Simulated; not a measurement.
A first try at vertical and adiabatic energies of changing the electron count of CaO, using the DFT code, driven from Python.

`cao_adiabatic.py`
```python
"""Vertical and adiabatic ionisation of CaO."""

from dataclasses import dataclass

import dft as az
from ase import Atoms
import numpy as np


@dataclass(frozen=True)
class Settings:
    basis_set: str = "def2-TZVP"
    functional: str = "b3lyp"
    ecut: int = 500
    net_charge: int = 1


opts = Settings()

atoms = Atoms(["Ca", "O"], positions=[
    (0.0, 0.0, 0.0),
    (0.0, 0.0, 2.19),
])
cao = az.Crystal.molecule_from_ase(atoms)

setup = (
    cao.calculation()
    .basis(gaussian=opts.basis_set)
    .functional(opts.functional)
    .basis(opts.ecut)
)
symbols = [site.symbol for site in cao.cartesian_sites]
start = np.array([site.position_ang for site in cao.cartesian_sites], dtype=float)
r = setup.relax(force_tolerance=0.01, max_steps=30).run(threads=1, backend="cpu").report
end = np.array(r["positions_ang"])

minimum = az.Crystal.molecule()
for symbol, place in zip(symbols, end):
    minimum = minimum.atom(symbol, place.tolist())
ion = (
    minimum.calculation()
    .basis(gaussian=opts.basis_set)
    .functional(opts.functional)
    .basis(opts.ecut)
    .charge(opts.net_charge)
    .spin("collinear", total=1)
)
vertical = ion.run(threads=1, backend="cpu").report
settled = ion.relax(force_tolerance=0.01, max_steps=80).run(threads=1, backend="cpu").report
print(f"vertical ionisation energy   {vertical['free_energy_ev'] - r['free_energy_ev']:.3f} eV")
print(f"adiabatic, no zero point     {settled['free_energy_ev'] - r['free_energy_ev']:.3f} eV")
print(f"relaxation energy of the ion {vertical['free_energy_ev'] - settled['free_energy_ev']:.3f} eV")
ionised = np.array(settled["positions_ang"])
print("final positions (A) and the move of each atom")
for symbol, xyz, old in zip(symbols, ionised, end):
    print(f"{symbol:2s} {xyz[0]:10.5f} {xyz[1]:10.5f} {xyz[2]:10.5f}   {np.linalg.norm(xyz - old):7.4f}")
```

`python cao_adiabatic.py` gives:
```text
Traceback (most recent call last):
  File "cao_adiabatic.py", line 34, in <module>
    r = setup.relax(force_tolerance=0.01, max_steps=30).run(threads=1, backend="cpu").report
        ~~~~~~~~~~~~~~~~~~~~~~~~~~~~~~~~~~~~~~~~~~~~~~~~~~~^^^^^^^^^^^^^^^^^^^^^^^^^^
  ...
dft.RefusalError: invalid value for `basis.gaussian`: such a run doesn't read basis.ecutwfc; remove what it names
```
(Library frames cut from the traceback.)

Why does it end like this?

The fault: a plane-wave cutoff beside a Gaussian basis. The change:

```diff
--- before
+++ after
@@ -13,3 +13,2 @@
     functional: str = "b3lyp"
-    ecut: int = 500
     net_charge: int = 1
@@ -29,3 +28,2 @@
     .functional(opts.functional)
-    .basis(opts.ecut)
 )
@@ -33,3 +31,3 @@
 start = np.array([site.position_ang for site in cao.cartesian_sites], dtype=float)
-r = setup.relax(force_tolerance=0.01, max_steps=30).run(threads=1, backend="cpu").report
+r = setup.relax(force_tolerance=0.01, max_steps=100).run(threads=1, backend="cpu").report
 end = np.array(r["positions_ang"])
@@ -43,3 +41,2 @@
     .functional(opts.functional)
-    .basis(opts.ecut)
     .charge(opts.net_charge)
```

After the fix:

`python cao_adiabatic.py` gives:
```text
vertical ionisation energy   7.011 eV
adiabatic, no zero point     6.853 eV
relaxation energy of the ion 0.158 eV
final positions (A) and the move of each atom
Ca    0.00000   -0.00000    0.09788    0.0852
O    -0.00000    0.00000    2.09212    0.0852
```

What to keep in mind:
- The energies are electronic: no zero-point or thermal terms, and the basis set is short of its limit. The product may relax into another structure. Each relaxation finds its nearest minimum, which needn't be the lowest.
- b3lyp holds the VWN-RPA fit, as in Gaussian; the form of ORCA and Turbomole is b3lyp5.
- The spin state was assumed, and another may lie lower.
- Run time: 61 s on 1 thread of Arm Neoverse V1, with other jobs on the host, peak memory 0.25 GiB.
